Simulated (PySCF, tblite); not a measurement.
# C7H8O: changes of charge

What do calculations give for the changes of charge of C7H8O (`COc1ccccc1`)?

Computed with tblite 0.8.0 and PySCF 2.14.0 and routines of our own; the level stands in each step. Atoms count from 0.

## Step 1: The starting structure

16 atoms, charge 0, multiplicity 1; geometry from: start built from the parent or by distance geometry.

## Step 2: Relaxing the molecule with GFN2-xTB

What the job is given:

```
{"job": {"kind": "relax", "xc": "GFN2-xTB", "basis": "xTB"}, "charge": 0, "multiplicity": 1}
C     -2.716300     0.110700    -0.218100
O     -1.643500    -0.587800    -0.762700
C     -0.313200    -0.329000    -0.333000
C      0.713700    -1.028600    -0.897700
C      2.033400    -0.838300    -0.520900
C      2.289000     0.147100     0.391800
C      1.281800     0.916300     0.970300
C     -0.026100     0.674900     0.608800
H     -3.654400    -0.034500    -0.785600
H     -2.833300    -0.226800     0.843800
H     -2.423700     1.182800    -0.199000
H      0.467600    -1.821800    -1.613300
H      2.784500    -1.436600    -0.982300
H      3.352800     0.329500     0.680600
H      1.488700     1.692900     1.709200
H     -0.816300     1.267100     1.085100
```

On the command line:

```sh
$ OMP_NUM_THREADS=1 python redox_run.py task.json out
```

The driver reads the jobs from task.json and runs them one after another.

The log of the run:

```text
step      E/eV     max force
  0    -628.64306    2.582
  1    -628.81761    1.154
  2    -628.85576    0.736
  3    -628.89038    0.393
  4    -628.90307    0.338
  5    -628.90915    0.275
  6    -628.91365    0.211
  7    -628.91746    0.207
  8    -628.92017    0.162
  9    -628.92195    0.099
 10    -628.92324    0.099
 11    -628.92431    0.095
 12    -628.92531    0.097
 13    -628.92640    0.101
 14    -628.92774    0.107
 15    -628.92939    0.110
 16    -628.93111    0.102
 17    -628.93256    0.102
 18    -628.93366    0.079
 19    -628.93452    0.072
 20    -628.93517    0.054
 21    -628.93560    0.051
 22    -628.93592    0.045
 23    -628.93625    0.050
 24    -628.93658    0.044
 25    -628.93685    0.041
 26    -628.93707    0.053
 27    -628.93734    0.065
 28    -628.93776    0.074
 29    -628.93840    0.077
 30    -628.93916    0.085
 31    -628.93986    0.068
 32    -628.94045    0.051
 33    -628.94090    0.045
 34    -628.94116    0.038
 35    -628.94135    0.038
 36    -628.94154    0.037
 37    -628.94169    0.028
 38    -628.94179    0.018
 39    -628.94183    0.022
 40    -628.94188    0.022
 41    -628.94192    0.019
 42    -628.94197    0.013
 43    -628.94199    0.008
```

Relaxation path: (not every step is listed)

| step | energy from step 0 (eV) | largest force (eV/Å) |
| --- | --- | --- |
| 0 | 0.0000 | 2.5820 |
| 1 | -0.1745 | 1.1536 |
| 2 | -0.2127 | 0.7362 |
| 3 | -0.2473 | 0.3926 |
| 4 | -0.2600 | 0.3377 |
| 5 | -0.2661 | 0.2749 |
| 6 | -0.2706 | 0.2110 |
| 7 | -0.2744 | 0.2069 |
| 8 | -0.2771 | 0.1624 |
| 11 | -0.2812 | 0.0949 |
| 14 | -0.2847 | 0.1069 |
| 17 | -0.2895 | 0.1020 |
| 20 | -0.2921 | 0.0535 |
| 23 | -0.2932 | 0.0496 |
| 26 | -0.2940 | 0.0530 |
| 29 | -0.2953 | 0.0765 |
| 32 | -0.2974 | 0.0509 |
| 35 | -0.2983 | 0.0383 |
| 38 | -0.2987 | 0.0184 |
| 39 | -0.2988 | 0.0220 |
| 40 | -0.2988 | 0.0224 |
| 41 | -0.2989 | 0.0191 |
| 42 | -0.2989 | 0.0135 |
| 43 | -0.2989 | 0.0083 |

Close pairs (by a distance rule), those that changed most:

| bond | before (Å) | after (Å) | change (Å) |
| --- | --- | --- | --- |
| O1–C2 | 1.422 | 1.364 | -0.058 |
| C5–H13 | 1.117 | 1.079 | -0.038 |
| C2–C3 | 1.365 | 1.396 | +0.031 |
| C0–H9 | 1.120 | 1.095 | -0.025 |
| C4–C5 | 1.367 | 1.387 | +0.019 |
| C3–H11 | 1.096 | 1.079 | -0.018 |
| C7–H15 | 1.096 | 1.079 | -0.017 |
| C0–H8 | 1.106 | 1.089 | -0.017 |

The final coordinates are the input of the step that follows.

## Step 3: Infrared spectrum with GFN2-xTB

What the job is given:

```
{"job": {"kind": "ir", "xc": "GFN2-xTB", "basis": "xTB"}, "charge": 0, "multiplicity": 1}
C     -2.681176     0.132176    -0.208725
O     -1.599895    -0.584044    -0.751461
C     -0.339897    -0.291911    -0.319559
C      0.687289    -1.031773    -0.907747
C      1.998854    -0.816374    -0.541785
C      2.310331     0.136513     0.416097
C      1.295484     0.871774     0.997709
C     -0.026905     0.666273     0.637543
H     -3.570285    -0.257609    -0.702179
H     -2.769543    -0.026728     0.871263
H     -2.597017     1.204629    -0.413314
H      0.425747    -1.769368    -1.650024
H      2.784972    -1.393690    -1.005283
H      3.337107     0.303323     0.703386
H      1.527707     1.617539     1.744119
H     -0.797972     1.257159     1.107139
```

The log of the run:

```text
mode    cm-1     km/mol
  1      95.0      4.51
  2     199.4      1.82
  3     245.6      2.02
  4     256.0      1.92
  5     379.8      0.00
  6     424.0      0.03
  7     483.1      0.03
  8     531.3      7.05
  9     588.8      0.19
 10     656.2      0.00
 11     756.5     50.53
 12     793.4     31.71
 13     861.4      0.00
 14     880.8      2.02
 15     921.1      0.05
 16     926.1      0.04
 17     978.9      3.39
 18    1063.8     38.20
 19    1081.9      0.37
 20    1114.9      1.14
 21    1123.4      2.20
 22    1158.8      4.75
 23    1178.7      3.62
 24    1193.6     36.53
 25    1249.0    198.56
 26    1283.5      8.68
 27    1333.0     23.06
 28    1402.6      0.09
 29    1441.8      4.01
 30    1473.5      5.24
 31    1474.6    107.79
 32    1486.1      0.98
 33    1589.5     17.85
 34    1605.6     74.95
 35    2927.4     44.54
 36    2941.6     33.66
 37    3025.5     18.24
 38    3076.1     12.41
 39    3081.7     20.31
 40    3095.2     74.14
 41    3100.3     46.46
 42    3106.9     17.22
ZPE 338.461  H(298)-E 359.640  G(298)-E 256.849 kJ/mol  S 344.76 J/(mol K)
```

Which atoms move in the most intense modes:

| cm⁻¹ | km/mol | atoms |
| --- | --- | --- |
| 756 | 50.5 | H13 22 %, C2 15 %, H15 14 %, H14 14 % |
| 1064 | 38.2 | O1 36 %, C0 34 % |
| 1249 | 198.6 | C2 35 %, O1 19 %, H12 11 %, H14 10 % |
| 1475 | 107.8 | C2 18 %, C4 12 %, C3 11 %, C6 11 % |
| 1606 | 75.0 | C3 25 %, C6 22 %, C4 21 %, C7 16 % |
| 2927 | 44.5 | H9 51 %, H10 40 % |
| 3095 | 74.1 | H13 51 %, H15 26 %, H12 10 % |
| 3100 | 46.5 | H15 58 %, H13 15 %, H14 12 % |

## Step 4: Optimising the geometry at PBE0-D3(BJ)/ma-def2-SVP

Settings changed since step 3:

```diff
@@ -1,2 +1,2 @@
-{"job": {"kind": "ir", "xc": "GFN2-xTB", "basis": "xTB"}, "charge": 0, "multiplicity": 1}
+{"job": {"xc": "PBE0", "basis": "ma-def2-SVP", "d3": "d3bj", "grid": 1, "kind": "geom"}, "charge": 0, "multiplicity": 1}
 C     -2.681176     0.132176    -0.208725
```

The log of the run:

```text
step   0  E = -346.13611175  max force = 0.010493
step   1  E = -346.13754501  max force = 0.001285
step   2  E = -346.13755702  max force = 0.000120
optimisation converged
```

Wall time 38 s (1 thread of Arm Neoverse V2, shared host); peak memory 0.75 GiB.

Step by step:

| step | energy from step 0 (eV) | largest force component (eV/Å) |
| --- | --- | --- |
| 0 | 0.0000 | 0.5396 |
| 1 | -0.0390 | 0.0661 |
| 2 | -0.0393 | 0.0062 |

Close pairs (by a distance rule), those that changed most:

| bond | before (Å) | after (Å) | change (Å) |
| --- | --- | --- | --- |
| C3–H11 | 1.079 | 1.092 | +0.013 |
| C4–H12 | 1.080 | 1.093 | +0.013 |
| C5–H13 | 1.079 | 1.092 | +0.013 |
| C6–H14 | 1.080 | 1.093 | +0.013 |
| O1–C2 | 1.364 | 1.351 | -0.012 |
| C4–C5 | 1.387 | 1.398 | +0.012 |
| C6–C7 | 1.386 | 1.398 | +0.012 |
| C7–H15 | 1.079 | 1.090 | +0.011 |

The final coordinates are the input of the step that follows.

| at the end point | value |
| --- | --- |
| point group (found at 0.08 Å tolerance) | Cs |
| rotational constants (GHz, main isotopes) | 5.055, 1.570, 1.208 |
| dipole moment (D) | 1.38 |

## Step 5: Single point (C7H8O): wB97X-D3(BJ)/ma-def2-SVP

Geometry: PBE0-D3(BJ)/ma-def2-SVP.

What the job is given:

```
{"job": {"kind": "sp", "xc": "wB97X", "basis": "ma-def2-SVP", "d3": "d3bj", "grid": 2}, "charge": 0, "multiplicity": 1}
C     -2.674673     0.138033    -0.197827
O     -1.601502    -0.574449    -0.747824
C     -0.347185    -0.296868    -0.329046
C      0.681168    -1.043069    -0.921828
C      2.001557    -0.824824    -0.551152
C      2.321352     0.136522     0.412647
C      1.297622     0.874657     0.997967
C     -0.036223     0.667329     0.636041
H     -3.583792    -0.244171    -0.678503
H     -2.753124    -0.019137     0.892409
H     -2.591664     1.220654    -0.399069
H      0.415178    -1.789625    -1.672651
H      2.793780    -1.413281    -1.020761
H      3.360638     0.305467     0.701970
H      1.530517     1.629930     1.752852
H     -0.818665     1.260036     1.110758
```

The log of the run:

```text
coarse grid: 13648 points
cycle   1  E = -346.5699352491  dE =  1.675e+00  |g| = 4.946e-01  |ddm| = 9.919e+00
cycle   2  E = -346.5919572458  dE = -2.202e-02  |g| = 4.458e-01  |ddm| = 1.898e+00
cycle   3  E = -346.6266586887  dE = -3.470e-02  |g| = 6.392e-02  |ddm| = 9.622e-01
cycle   4  E = -346.6274700169  dE = -8.113e-04  |g| = 2.525e-02  |ddm| = 1.760e-01
cycle   5  E = -346.6276238716  dE = -1.539e-04  |g| = 5.592e-03  |ddm| = 7.180e-02
cycle   6  E = -346.6276322603  dE = -8.389e-06  |g| = 1.647e-03  |ddm| = 1.472e-02
final grid: 132640 points
cycle   7  E = -346.6784094006  dE = -2.149e-05  |g| = 6.302e-03  |ddm| = 1.022e-01
cycle   8  E = -346.6784078436  dE =  1.557e-06  |g| = 7.160e-03  |ddm| = 2.452e-02
cycle   9  E = -346.6784172906  dE = -9.447e-06  |g| = 2.988e-04  |ddm| = 1.141e-02
cycle  10  E = -346.6784173247  dE = -3.403e-08  |g| = 1.548e-04  |ddm| = 1.128e-03
cycle  11  E = -346.6784173361  dE = -1.143e-08  |g| = 3.998e-05  |ddm| = 4.663e-04
cycle  12  E = -346.6784173387  dE = -2.620e-09  |g| = 2.525e-05  |ddm| = 1.834e-04
converged SCF energy = -346.6784173387
```

Wall time 12 s (1 thread of Arm Neoverse V2, shared host).

## Step 6: Single point (C₇H₈O+ (doublet)): wB97X-D3(BJ)/ma-def2-SVP

Geometry: PBE0-D3(BJ)/ma-def2-SVP, that of another charge or spin state.

Settings changed since step 5:

```diff
@@ -1,2 +1,2 @@
-{"job": {"kind": "sp", "xc": "wB97X", "basis": "ma-def2-SVP", "d3": "d3bj", "grid": 2}, "charge": 0, "multiplicity": 1}
+{"job": {"kind": "sp", "xc": "wB97X", "basis": "ma-def2-SVP", "d3": "d3bj", "grid": 2}, "charge": 1, "multiplicity": 2}
 C     -2.674673     0.138033    -0.197827
```

The log of the run:

```text
final grid: 132640 points
cycle   1  E = -346.3537248973  dE = -2.168e-02  |g| = 1.706e-01  |ddm| = 8.090e-01
cycle   2  E = -346.3581975304  dE = -4.473e-03  |g| = 1.499e-01  |ddm| = 4.892e-01
cycle   3  E = -346.3673046588  dE = -9.107e-03  |g| = 2.733e-02  |ddm| = 2.283e-01
cycle   4  E = -346.3677118200  dE = -4.072e-04  |g| = 7.843e-03  |ddm| = 4.509e-02
cycle   5  E = -346.3678618394  dE = -1.500e-04  |g| = 4.584e-03  |ddm| = 2.781e-02
cycle   6  E = -346.3679183603  dE = -5.652e-05  |g| = 2.545e-03  |ddm| = 1.566e-02
cycle   7  E = -346.3679444706  dE = -2.611e-05  |g| = 1.614e-03  |ddm| = 1.197e-02
cycle   8  E = -346.3679543682  dE = -9.898e-06  |g| = 7.895e-04  |ddm| = 8.246e-03
cycle   9  E = -346.3679574794  dE = -3.111e-06  |g| = 2.987e-04  |ddm| = 5.544e-03
cycle  10  E = -346.3679578281  dE = -3.486e-07  |g| = 1.403e-04  |ddm| = 1.943e-03
cycle  11  E = -346.3679578943  dE = -6.621e-08  |g| = 7.758e-05  |ddm| = 8.254e-04
cycle  12  E = -346.3679579113  dE = -1.697e-08  |g| = 4.597e-05  |ddm| = 2.758e-04
cycle  13  E = -346.3679579212  dE = -9.954e-09  |g| = 3.351e-05  |ddm| = 2.458e-04
converged SCF energy = -346.3679579212
```

Run time: 28 s. Hardware: 1 thread of Arm Neoverse V2, shared host; peak memory 0.79 GiB.

## Step 7: Geometry optimisation with GFN2-xTB

This step treats C₇H₈O+ (doublet), labelled `CO[C]1C=CC=C[CH+]1` (the label fixes atoms and charge, not where charge and spin sit).

What the job is given:

```
{"job": {"kind": "relax", "xc": "GFN2-xTB", "basis": "xTB"}, "charge": 1, "multiplicity": 2}
C     -2.658400     0.131900    -0.203100
O     -1.612200    -0.565800    -0.770800
C     -0.329700    -0.304500    -0.325900
C      0.678700    -1.028400    -0.942400
C      1.998300    -0.828700    -0.539800
C      2.310400     0.134800     0.403900
C      1.298000     0.880500     0.987000
C     -0.024800     0.676300     0.641100
H     -3.574800    -0.251000    -0.679700
H     -2.762500    -0.021800     0.897700
H     -2.598600     1.216700    -0.405900
H      0.406700    -1.796300    -1.672800
H      2.782600    -1.410900    -1.004200
H      3.368100     0.303500     0.693100
H      1.523000     1.646900     1.753400
H     -0.825000     1.261900     1.131800
```

The log of the run:

```text
step      E/eV     max force
  0    -615.62944    2.927
  1    -615.82758    0.917
  2    -615.84813    0.403
  3    -615.85826    0.273
  4    -615.86277    0.138
  5    -615.86482    0.108
  6    -615.86656    0.095
  7    -615.86790    0.103
  8    -615.86914    0.102
  9    -615.87028    0.080
 10    -615.87128    0.072
 11    -615.87221    0.076
 12    -615.87327    0.084
 13    -615.87453    0.116
 14    -615.87583    0.095
 15    -615.87691    0.086
 16    -615.87772    0.070
 17    -615.87824    0.052
 18    -615.87854    0.043
 19    -615.87873    0.037
 20    -615.87886    0.029
 21    -615.87896    0.027
 22    -615.87902    0.018
 23    -615.87906    0.016
 24    -615.87909    0.014
 25    -615.87911    0.014
 26    -615.87913    0.008
```

Relaxation path:

| step | energy from step 0 (eV) | largest force (eV/Å) |
| --- | --- | --- |
| 0 | 0.0000 | 2.9266 |
| 1 | -0.1981 | 0.9173 |
| 2 | -0.2187 | 0.4030 |
| 3 | -0.2288 | 0.2728 |
| 4 | -0.2333 | 0.1385 |
| 5 | -0.2354 | 0.1082 |
| 6 | -0.2371 | 0.0951 |
| 7 | -0.2385 | 0.1027 |
| 8 | -0.2397 | 0.1020 |
| 9 | -0.2408 | 0.0803 |
| 10 | -0.2418 | 0.0724 |
| 11 | -0.2428 | 0.0762 |
| 12 | -0.2438 | 0.0844 |
| 13 | -0.2451 | 0.1160 |
| 14 | -0.2464 | 0.0948 |
| 15 | -0.2475 | 0.0859 |
| 16 | -0.2483 | 0.0697 |
| 17 | -0.2488 | 0.0519 |
| 18 | -0.2491 | 0.0430 |
| 19 | -0.2493 | 0.0375 |
| 20 | -0.2494 | 0.0288 |
| 21 | -0.2495 | 0.0268 |
| 22 | -0.2496 | 0.0177 |
| 23 | -0.2496 | 0.0158 |
| 24 | -0.2496 | 0.0137 |
| 25 | -0.2497 | 0.0144 |
| 26 | -0.2497 | 0.0082 |

Close pairs (by a distance rule), those that changed most:

| bond | before (Å) | after (Å) | change (Å) |
| --- | --- | --- | --- |
| O1–C2 | 1.382 | 1.304 | -0.078 |
| C2–C3 | 1.386 | 1.433 | +0.047 |
| C5–H13 | 1.109 | 1.080 | -0.029 |
| C6–H14 | 1.107 | 1.079 | -0.027 |
| C0–O1 | 1.380 | 1.407 | +0.027 |
| C7–H15 | 1.106 | 1.079 | -0.027 |
| C3–C4 | 1.394 | 1.369 | -0.025 |
| C0–H9 | 1.116 | 1.095 | -0.021 |

The end geometry stands in the next job.

## Step 8: Infrared spectrum with GFN2-xTB

What the job is given:

```
{"job": {"kind": "ir", "xc": "GFN2-xTB", "basis": "xTB"}, "charge": 1, "multiplicity": 2}
C     -2.709512     0.121384    -0.219105
O     -1.561781    -0.531980    -0.704561
C     -0.350829    -0.264784    -0.300814
C      0.686747    -1.038274    -0.916514
C      1.995017    -0.837721    -0.565913
C      2.321885     0.124923     0.397976
C      1.315022     0.890206     1.011331
C     -0.002096     0.709979     0.676625
H     -3.554239    -0.320472    -0.747272
H     -2.831180    -0.028961     0.858890
H     -2.673818     1.197485    -0.419550
H      0.397305    -1.770623    -1.654625
H      2.776471    -1.418889    -1.030563
H      3.354277     0.282202     0.673338
H      1.584701     1.626756     1.752981
H     -0.768184     1.303861     1.150938
```

The log of the run:

```text
mode    cm-1     km/mol
  1      87.4      0.04
  2     114.7      4.85
  3     207.4      1.96
  4     227.6      5.88
  5     335.9      0.02
  6     366.4      1.90
  7     424.4      1.08
  8     529.9      5.28
  9     565.5      1.78
 10     584.4     20.02
 11     755.7     21.33
 12     763.2     28.62
 13     789.7     19.52
 14     896.1      9.96
 15     922.9      1.74
 16     927.7      0.72
 17     953.0      5.16
 18    1027.6     26.55
 19    1044.8      5.09
 20    1055.3      0.36
 21    1094.0     13.77
 22    1125.9      4.73
 23    1155.0      0.95
 24    1170.7      0.99
 25    1239.5      6.59
 26    1293.1      8.40
 27    1333.6      7.69
 28    1362.6     43.67
 29    1393.1     18.14
 30    1401.6     36.95
 31    1411.8     38.57
 32    1420.4     85.59
 33    1465.4      3.87
 34    1573.4     22.60
 35    2941.5      1.60
 36    2953.3     32.42
 37    3035.2     18.30
 38    3094.5      3.47
 39    3100.5      0.68
 40    3103.5      7.13
 41    3110.1      4.45
 42    3112.8      9.33
ZPE 331.792  H(298)-E 354.352  G(298)-E 246.856 kJ/mol  S 360.54 J/(mol K)
```

Which atoms move in the most intense modes:

| cm⁻¹ | km/mol | atoms |
| --- | --- | --- |
| 763 | 28.6 | H11 21 %, H12 20 %, C3 18 %, C2 13 % |
| 1028 | 26.6 | O1 29 %, C0 27 % |
| 1363 | 43.7 | H10 32 %, H9 32 % |
| 1402 | 37.0 | H8 53 %, H9 21 %, H10 21 % |
| 1412 | 38.6 | H8 35 %, H10 21 %, H9 20 % |
| 1420 | 85.6 | C2 29 %, H10 12 %, H9 12 % |
| 1573 | 22.6 | C6 25 %, C3 23 %, C4 22 %, C7 19 % |
| 2953 | 32.4 | H10 49 %, H9 47 % |

[end of part 1 of 3]
